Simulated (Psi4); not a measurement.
# C2H3AlF2 (SMILES C=[CH][Al]([F])[F]) at MP2/def2-SVP, part 2 of 2

Psi4 1.11.

### 3 The distorted shape at the same level

c2h3alf2.json reads:

```json
{
 "schema_name": "qcschema_input",
 "schema_version": 1,
 "molecule": {
  "schema_name": "qcschema_molecule",
  "schema_version": 2,
  "symbols": ["C", "C", "Al", "F", "F", "H", "H", "H"],
  "geometry": [0.33506545, -0.88322964, 2.62010149, -0.9376651, -1.96169634, 0.7281077, -1.03668674, -0.41060914, -2.54206336, -2.56717593, -1.64516722, -4.94182657, 0.45657484, 2.26977839, -3.01903024, 1.85438825, 1.77388591, 2.26464779, 0.42822895, -1.71489811, 4.49811131, -1.90369309, -3.73577123, 1.11644641],
  "molecular_charge": 0,
  "molecular_multiplicity": 1,
  "fix_symmetry": "c1"
 },
 "driver": "energy",
 "model": {
  "method": "mp2",
  "basis": "def2-SVP"
 },
 "keywords": {
  "puream": true,
  "e_convergence": 1e-09,
  "d_convergence": 1e-08,
  "scf_type": "pk",
  "num_frozen_docc": 9,
  "mp2_type": "conv"
 }
}
```

Command:

```
psi4 --qcschema c2h3alf2.json -n 1 --memory 2200MB
```

stdout:

```text
Psi4 1.11 release

   => Loading Basis Set <=

    Name: DEF2-SVP
    Role: ORBITAL
    Keyword: BASIS

         ---------------------------------------------------------
                                   SCF
                              RHF Reference
                        1 Threads,   2098 MiB Core
         ---------------------------------------------------------

  ==> Geometry <==

    Molecular point group: c1
    Full point group: C1

    Geometry (in Bohr), charge = 0, multiplicity = 1:

       Center              X                  Y                   Z               Mass
    ------------   -----------------  -----------------  -----------------  -----------------
         C            1.149383691508    -0.480445024846     4.486509969234    12.000000000000
         C           -0.123346858492    -1.558911724846     2.594516179234    12.000000000000
         AL          -0.222368498492    -0.007824524846    -0.675654880766    26.981538530000
         F           -1.752857688492    -1.242382604846    -3.075418090766    18.998403162730
         F            1.270893081508     2.672563005154    -1.152621760766    18.998403162730
         H            2.668706491508     2.176670525154     4.131056269234     1.007825032230
         H            1.242547191508    -1.312113494846     6.364519789234     1.007825032230
         H           -1.089374848492    -3.332986614846     2.982854889234     1.007825032230

  Running in c1 symmetry.

  Rotational constants: A =      0.21184  B =      0.09213  C =      0.06421 [cm^-1]
  Rotational constants: A =   6350.93480  B =   2762.02496  C =   1924.88953 [MHz]
  Nuclear repulsion =  200.738402436213477

  Charge       = 0
  Multiplicity = 1
  Electrons    = 46
  Nalpha       = 23
  Nbeta        = 23

  ==> Algorithm <==

  SCF Algorithm Type is PK.
  DIIS enabled.
  MOM disabled.
  Fractional occupation disabled.
  Guess Type is SAD.
  Energy threshold   = 1.00e-09
  Density threshold  = 1.00e-08
  Integral threshold = 1.00e-12

  ==> Primary Basis <==

  Basis Set: DEF2-SVP
    Blend: DEF2-SVP
    Number of shells: 41
    Number of basis functions: 89
    Number of Cartesian functions: 94
    Spherical Harmonics?: true
    Max angular momentum: 2

  ==> Integral Setup <==

  Using in-core PK algorithm.
   Calculation information:
      Number of atoms:                   8
      Number of AO shells:              41
      Number of primitives:             81
      Number of atomic orbitals:        94
      Number of basis functions:        89

      Integral cutoff                 1.00e-12
      Number of threads:                 1

  Performing in-core PK
  Using 16044030 doubles for integral storage.
  We computed 307185 shell quartets total.
  Whereas there are 371091 unique shell quartets.

  ==> DiskJK: Disk-Based J/K Matrices <==

    J tasked:                  Yes
    K tasked:                  Yes
    wK tasked:                  No
    Memory [MiB]:             1573
    Schwarz Cutoff:          1E-12

  Minimum eigenvalue in the overlap matrix is 3.5358215750E-03.
  Reciprocal condition number of the overlap matrix is 7.0353874631E-04.
    Using symmetric orthogonalization.

  ==> Pre-Iterations <==

  SCF Guess: Superposition of Atomic Densities via on-the-fly atomic UHF (no occupation information).

   -------------------------
    Irrep   Nso     Nmo
   -------------------------
     A         89      89
   -------------------------
    Total      89      89
   -------------------------

  ==> Iterations <==

                        Total Energy        Delta E     RMS |[F,P]|

   @RHF iter SAD:  -516.35742044422227   -5.16357e+02   0.00000e+00
   @RHF iter   1:  -517.88772609752948   -1.53031e+00   6.40355e-03 DIIS/ADIIS
   @RHF iter   2:  -517.99205431777079   -1.04328e-01   3.84245e-03 DIIS/ADIIS
   @RHF iter   3:  -518.03212368257300   -4.00694e-02   3.52637e-04 DIIS/ADIIS
   @RHF iter   4:  -518.03298630414577   -8.62622e-04   1.33687e-04 DIIS/ADIIS
   @RHF iter   5:  -518.03309925536712   -1.12951e-04   3.14634e-05 DIIS
   @RHF iter   6:  -518.03311251875823   -1.32634e-05   8.66145e-06 DIIS
   @RHF iter   7:  -518.03311397753964   -1.45878e-06   4.96934e-06 DIIS
   @RHF iter   8:  -518.03311419358829   -2.16049e-07   1.43580e-06 DIIS
   @RHF iter   9:  -518.03311423557341   -4.19851e-08   3.65268e-07 DIIS
   @RHF iter  10:  -518.03311423685409   -1.28068e-09   6.90579e-08 DIIS
   @RHF iter  11:  -518.03311423690093   -4.68390e-11   1.93510e-08 DIIS
   @RHF iter  12:  -518.03311423690479   -3.86535e-12   7.07516e-09 DIIS
  Energy and wave function converged.

  ==> Post-Iterations <==

    Orbital Energies [Eh]
    ---------------------

    Doubly Occupied:

       1A    -58.496485     2A    -26.251942     3A    -26.248836
       4A    -11.312987     5A    -11.239919     6A     -4.928947
       7A     -3.249105     8A     -3.248155     9A     -3.245862
      10A     -1.521103    11A     -1.511817    12A     -1.031793
      13A     -0.758130    14A     -0.692767    15A     -0.661602
      16A     -0.644639    17A     -0.636084    18A     -0.635238
      19A     -0.621061    20A     -0.611606    21A     -0.524810
      22A     -0.426633    23A     -0.407865

    Virtual:

      24A      0.074943    25A      0.090158    26A      0.129212
      27A      0.172024    28A      0.191966    29A      0.210379
      30A      0.243868    31A      0.282241    32A      0.343758
      33A      0.445059    34A      0.459675    35A      0.540639
      36A      0.585280    37A      0.597123    38A      0.645143
      39A      0.651503    40A      0.674025    41A      0.728235
      42A      0.745365    43A      0.764168    44A      0.816074
      45A      0.827816    46A      0.844591    47A      0.895409
      48A      0.937949    49A      1.064008    50A      1.115736
      51A      1.193303    52A      1.258788    53A      1.455923
      54A      1.541031    55A      1.550505    56A      1.557656
      57A      1.574289    58A      1.603502    59A      1.610634
      60A      1.632595    61A      1.713559    62A      1.762270
      63A      1.843225    64A      1.873932    65A      1.954664
      66A      1.996619    67A      2.022024    68A      2.082260
      69A      2.171580    70A      2.281993    71A      2.322325
      72A      2.345656    73A      2.484282    74A      2.500450
      75A      2.751389    76A      2.842909    77A      3.063552
      78A      3.151907    79A      3.443959    80A      3.471230
      81A      3.472569    82A      3.475700    83A      3.486469
      84A      3.519075    85A      3.547253    86A      3.579013
      87A      3.672859    88A      3.832686    89A      4.031687

    Final Occupation by Irrep:
              A
    DOCC [    23 ]
    NA   [    23 ]
    NB   [    23 ]

  @RHF Final Energy:  -518.03311423690479

   => Energetics <=

    Nuclear Repulsion Energy =            200.7384024362134767
    One-Electron Energy =               -1119.7282608591617645
    Two-Electron Energy =                 400.9567441860435224
    Total Energy =                       -518.0331142369047939

Computation Completed

Properties will be evaluated at   0.000000,   0.000000,   0.000000 [a0]

Properties computed using the SCF density matrix

 Multipole Moments:

 ------------------------------------------------------------------------------------
     Multipole            Electronic (a.u.)      Nuclear  (a.u.)        Total (a.u.)
 ------------------------------------------------------------------------------------

 L = 1.  Multiply by 2.5417464519 to convert [e a0] to [Debye]
 Dipole X            :         -1.7593927            1.7496279           -0.0097648
 Dipole Y            :          1.4512983           -1.9346653           -0.4833670
 Dipole Z            :         -8.2359591            9.1287157            0.8927566
 Magnitude           :                                                    1.0152603

 ------------------------------------------------------------------------------------

	total time  =          3 seconds =       0.05 minutes
 MINTS: Wrapper to libmints.

   Calculation information:
      Number of threads:                 1
      Number of atoms:                   8
      Number of AO shells:              41
      Number of SO shells:              41
      Number of primitives:             81
      Number of atomic orbitals:        94
      Number of basis functions:        89

      Number of irreps:                  1
      Integral cutoff                 1.00e-12
      Number of functions per irrep: [  89 ]

 OEINTS: Overlap, kinetic, potential, dipole, and quadrupole integrals
         stored in file 35.

      Computing two-electron integrals...done
      Computed 6412463 non-zero two-electron integrals.
        Stored in file 33.

  Module OCC Options:
  ----------------------------------------------------------------------------
  ACTIVE                        => (empty)
  BASIS_RELATIVISTIC            => (empty)
  BENCH                         => (empty)
  CACHELEVEL                    => (empty)
  CCL_ENERGY                    => (empty)
  CC_MAXITER                    => (empty)
  CC_TYPE                       => (empty)
  CEPA_OS_SCALE                 => (empty)
  CEPA_SOS_SCALE                => (empty)
  CEPA_SS_SCALE                 => (empty)
  CEPA_TYPE                     => (empty)
  CI_TYPE                       => (empty)
  CUBEPROP_BASIS_FUNCTIONS      => (empty)
  CUBEPROP_FILEPATH             => (empty)
  CUBEPROP_ISOCONTOUR_THRESHOLD => (empty)
  CUBEPROP_ORBITALS             => (empty)
  CUBEPROP_TASKS                => (empty)
  CUBIC_BASIS_TOLERANCE         => (empty)
  CUBIC_BLOCK_MAX_POINTS        => (empty)
  CUBIC_GRID_OVERAGE            => (empty)
  CUBIC_GRID_SPACING            => (empty)
  CUTOFF                        => (empty)
  DDX                           => (empty)
  DEBUG                         => (empty)
  DERTYPE                       => (empty)
  DF_BASIS_CC                   => (empty)
  DIE_IF_NOT_CONVERGED          => (empty)
  DIIS_MAX_VECS                 => (empty)
  DIIS_MIN_VECS                 => (empty)
  DKH_ORDER                     => (empty)
  DOCC                          => (empty)
  DO_DIIS                       => (empty)
  DO_LEVEL_SHIFT                => (empty)
  DO_SCS                        => (empty)
  DO_SOS                        => (empty)
  E3_SCALE                      => (empty)
  EA_POLES                      => (empty)
  EKT_EA                        => (empty)
  EKT_IP                        => (empty)
  EP_EA_POLES                   => (empty)
  EP_IP_POLES                   => (empty)
  EP_MAXITER                    => (empty)
  EXTERNAL_POTENTIAL_SYMMETRY   => (empty)
  E_CONVERGENCE                 => 1e-09           !
  FREEZE_CORE                   => (empty)
  FREEZE_CORE_POLICY            => (empty)
  FROZEN_DOCC                   => (empty)
  FROZEN_UOCC                   => (empty)
  INTEGRAL_PACKAGE              => (empty)
  IP_POLES                      => (empty)
  LEVEL_SHIFT                   => (empty)
  LITERAL_CFOUR                 => (empty)
  LS_THC_BASIS_TOLERANCE        => (empty)
  LS_THC_DF                     => (empty)
  LS_THC_PRUNING_SCHEME         => (empty)
  LS_THC_RADIAL_POINTS          => (empty)
  LS_THC_SPHERICAL_POINTS       => (empty)
  LS_THC_S_EPSILON              => (empty)
  LS_THC_WEIGHTS_TOLERANCE      => (empty)
  MAT_NUM_COLUMN_PRINT          => (empty)
  MAX_MOGRAD_CONVERGENCE        => (empty)
  MAX_RADIAL_MOMENT             => (empty)
  MBIS_D_CONVERGENCE            => (empty)
  MBIS_MAXITER                  => (empty)
  MBIS_PRUNING_SCHEME           => (empty)
  MBIS_RADIAL_POINTS            => (empty)
  MBIS_SPHERICAL_POINTS         => (empty)
  MOGRAD_DAMPING                => (empty)
  MOLDEN_WITH_VIRTUAL           => (empty)
  MO_MAXITER                    => (empty)
  MO_READ                       => (empty)
  MO_STEP_MAX                   => (empty)
  MO_WRITE                      => (empty)
  MP2_OS_SCALE                  => (empty)
  MP2_SOS_SCALE                 => (empty)
  MP2_SOS_SCALE2                => (empty)
  MP2_SS_SCALE                  => (empty)
  MP2_TYPE                      => CONV            !
  MP_TYPE                       => (empty)
  NAT_ORBS                      => (empty)
  NUM_FROZEN_DOCC               => 9               !
  NUM_FROZEN_UOCC               => (empty)
  NUM_GPUS                      => (empty)
  OCC_ORBS_PRINT                => (empty)
  OEPROP                        => (empty)
  OPT_METHOD                    => (empty)
  ORBITAL_OPTIMIZER_PACKAGE     => (empty)
  ORB_OPT                       => FALSE           !
  ORB_RESP_SOLVER               => (empty)
  ORTH_TYPE                     => (empty)
  OS_SCALE                      => (empty)
  PARENT_SYMMETRY               => (empty)
  PCG_BETA_TYPE                 => (empty)
  PCG_CONVERGENCE               => (empty)
  PCG_MAXITER                   => (empty)
  PCM                           => (empty)
  PE                            => (empty)
  PRINT                         => (empty)
  PRINT_NOONS                   => (empty)
  PROPERTIES                    => (empty)
  PROPERTIES_ORIGIN             => (empty)
  PUREAM                        => TRUE            !
  QC_MODULE                     => (empty)
  RAS1                          => (empty)
  RAS2                          => (empty)
  RAS3                          => (empty)
  RAS4                          => (empty)
  RELATIVISTIC                  => (empty)
  RELAXED                       => (empty)
  REMP_A                        => (empty)
  RESTRICTED_DOCC               => (empty)
  RESTRICTED_UOCC               => (empty)
  RMS_MOGRAD_CONVERGENCE        => (empty)
  R_CONVERGENCE                 => (empty)
  SCF_TYPE                      => PK              !
  SCREENING                     => (empty)
  SCS_TYPE                      => (empty)
  SOCC                          => (empty)
  SOS_TYPE                      => (empty)
  SPIN_SCALE_TYPE               => NONE            !
  SS_SCALE                      => (empty)
  SYMMETRIZE                    => (empty)
  TPDM_ABCD_TYPE                => (empty)
  WFN                           => (empty)
  WFN_TYPE                      => OMP2            !
  WRITER_FILE_LABEL             => (empty)
  ZORA_BASIS_TOLERANCE          => (empty)
  ZORA_NR_DEBUG                 => (empty)
  ZORA_PRUNING_SCHEME           => (empty)
  ZORA_RADIAL_POINTS            => (empty)
  ZORA_SPHERICAL_POINTS         => (empty)

 ==============================================================================
 ==============================================================================
 ==============================================================================

                             MP2

 ==============================================================================
 ==============================================================================
 ==============================================================================

	MO spaces per irreps...

	IRREP   FC    OCC   VIR  FV
	==============================
	   A     9    14    66    0
	==============================

	Memory is   2200 MB
	Cost of iabc is     48 MB
	Cost of abcd is    144 MB
	Switching to the incore algorithm for iabc..
	Switching to the incore algorithm for abcd..

	Computing MP2 energy using SCF MOs (Canonical MP2)...
	==============================================================================
	Nuclear Repulsion Energy (a.u.)    :   200.73840243621348
	SCF Energy (a.u.)                  :  -518.03311423690479
	REF Energy (a.u.)                  :  -518.03311423690479
	Alpha-Alpha Contribution (a.u.)    :    -0.08991585591624
	Alpha-Beta Contribution (a.u.)     :    -0.52055722055863
	Beta-Beta Contribution (a.u.)      :    -0.08991585591624
	Scaled_SS Correlation Energy (a.u.):    -0.05994390394416
	Scaled_OS Correlation Energy (a.u.):    -0.62466866467036
	SCS-MP2 Total Energy (a.u.)        :  -518.71772680551942
	SOS-MP2 Total Energy (a.u.)        :  -518.65778290157516
	SCSN-MP2 Total Energy (a.u.)       :  -518.34961804973000
	SCS-MP2-VDW Total Energy (a.u.)    :  -518.78934333513598
	SOS-PI-MP2 Total Energy (a.u.)     :  -518.76189434568687
	MP2 Correlation Energy (a.u.)      :    -0.70038893239110
	MP2 Total Energy (a.u.)            :  -518.73350316929589
	==============================================================================

	total time  =          2 seconds =       0.03 minutes

    Psi4 run time: 0:00:06.07
```

The result, in JSON:

```text
{
 "driver": "energy",
 "model": {
  "method": "mp2",
  "basis": "def2-SVP"
 },
 "success": true,
 "return_result": -518.7335031692959,
 "properties": {
  "calcinfo_nbasis": 89,
  "calcinfo_nmo": 89,
  "calcinfo_nalpha": 23,
  "calcinfo_nbeta": 23,
  "calcinfo_natom": 8,
  "nuclear_repulsion_energy": 200.73840243621348,
  "return_energy": -518.7335031692959,
  "scf_one_electron_energy": -1119.7282608591618,
  "scf_two_electron_energy": 400.9567441860435,
  "scf_dipole_moment": [-0.009764781571343084, -0.4833670267368675, 0.89275664834393],
  "scf_total_energy": -518.0331142369048,
  "scf_iterations": 12,
  "mp2_same_spin_correlation_energy": -0.17983171183247304,
  "mp2_opposite_spin_correlation_energy": -0.5205572205586315,
  "mp2_singles_energy": 0.0,
  "mp2_doubles_energy": -0.7003889323911046,
  "mp2_correlation_energy": -0.7003889323910926,
  "mp2_total_energy": -518.7335031692959
 }
}
```

It took 7.8 s on 1 thread of AMD EPYC 7R43 (Zen 3), shared host; peak memory 0.44 GiB.

### 4 Results

This closing draws on all 2 parts.

Level: MP2/def2-SVP, 9 core orbitals frozen.

| quantity | value |
| --- | --- |
| first shape: total energy | -518.81216 Eh |
| first shape: HOMO energy (Hartree–Fock orbitals) | -10.89 eV |
| first shape: LUMO energy (Hartree–Fock orbitals) | 2.09 eV |
| first shape: HOMO–LUMO gap (Hartree–Fock orbitals) | 12.98 eV |
| first shape: correlation energy (9 core orbitals frozen) | -691.4 mEh |
| distorted shape: total energy | -518.73350 Eh |
| distorted shape: HOMO energy (Hartree–Fock orbitals) | -11.10 eV |
| distorted shape: LUMO energy (Hartree–Fock orbitals) | 2.04 eV |
| distorted shape: HOMO–LUMO gap (Hartree–Fock orbitals) | 13.14 eV |
| distorted shape: correlation energy (9 core orbitals frozen) | -700.4 mEh |
| energy change with the C1–H6 bond stretched from 1.087 to 1.631 Å | 2.140 eV |

What this shows: With the C1–H6 bond stretched from 1.087 to 1.631 Å the energy rises by 2.14 eV (49 kcal/mol). The first shape isn't relaxed at this level, so the change isn't measured from a minimum.
